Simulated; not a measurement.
What does this script print? It uses an electronic-structure code through its Python package.

`run_bend.py`
```python
'''Bending curve of AsH3O.'''

from dataclasses import dataclass

import dft as az
from ase import Atoms


@dataclass(frozen=True)
class RunConfig:
    basis_set: str = 'def2-SVP'
    xc: str = 'hf'
    force_tol: float = 0.02


cfg = RunConfig()

atoms = Atoms(['O', 'As', 'H', 'H', 'H'], positions=[
    [0.1882, -0.9394, 0.6977],
    [-0.0701, 0.1181, -0.8338],
    [1.0824, -1.0519, 0.7343],
    [-1.5069, 0.3772, -0.5354],
    [0.3564, 1.4222, -0.1043],
])

# start the scan from a relaxed geometry
first = (
    az.Crystal.molecule_from_ase(atoms).calculation()
    .basis(gaussian=cfg.basis_set)
    .functional(cfg.xc)
    .relax(force_tolerance=cfg.force_tol, max_steps=80)
)
atoms.positions = first.run(threads=1, pin='off').report['positions_ang']

rows = []
for angle in [90, 100, 110, 120, 135, 150, 165, 179]:
    bent = atoms.copy()
    bent.set_angle(1, 0, 2, angle, indices=[2])
    job = (
        az.Crystal.molecule_from_ase(bent).calculation()
        .basis(gaussian=cfg.basis_set)
        .functional(cfg.xc)
    )
    rows.append((angle, job.run(threads=1, pin='off').report['free_energy_ev']))
floor = min(e for _, e in rows)
for angle, e in rows:
    print(f'angle As1-O0-H2 = {angle:3d} deg   {1000 * (e - floor):9.1f} meV')
```

Output of `python run_bend.py`:
```text
angle As1-O0-H2 =  90 deg       296.5 meV
angle As1-O0-H2 = 100 deg        75.9 meV
angle As1-O0-H2 = 110 deg         0.0 meV
angle As1-O0-H2 = 120 deg        37.7 meV
angle As1-O0-H2 = 135 deg       237.6 meV
angle As1-O0-H2 = 150 deg       505.7 meV
angle As1-O0-H2 = 165 deg       720.7 meV
angle As1-O0-H2 = 179 deg       787.3 meV
```

The scan is rigid, and the energies are electronic, in a modest basis. The zero is the lowest point of the grid, which needn't be the minimum. Finished in 9 s on 1 thread of Arm Neoverse V1, with other jobs on the host, peak memory 0.18 GiB.

(Lines on the test bed's own set-up are left out of the output.)
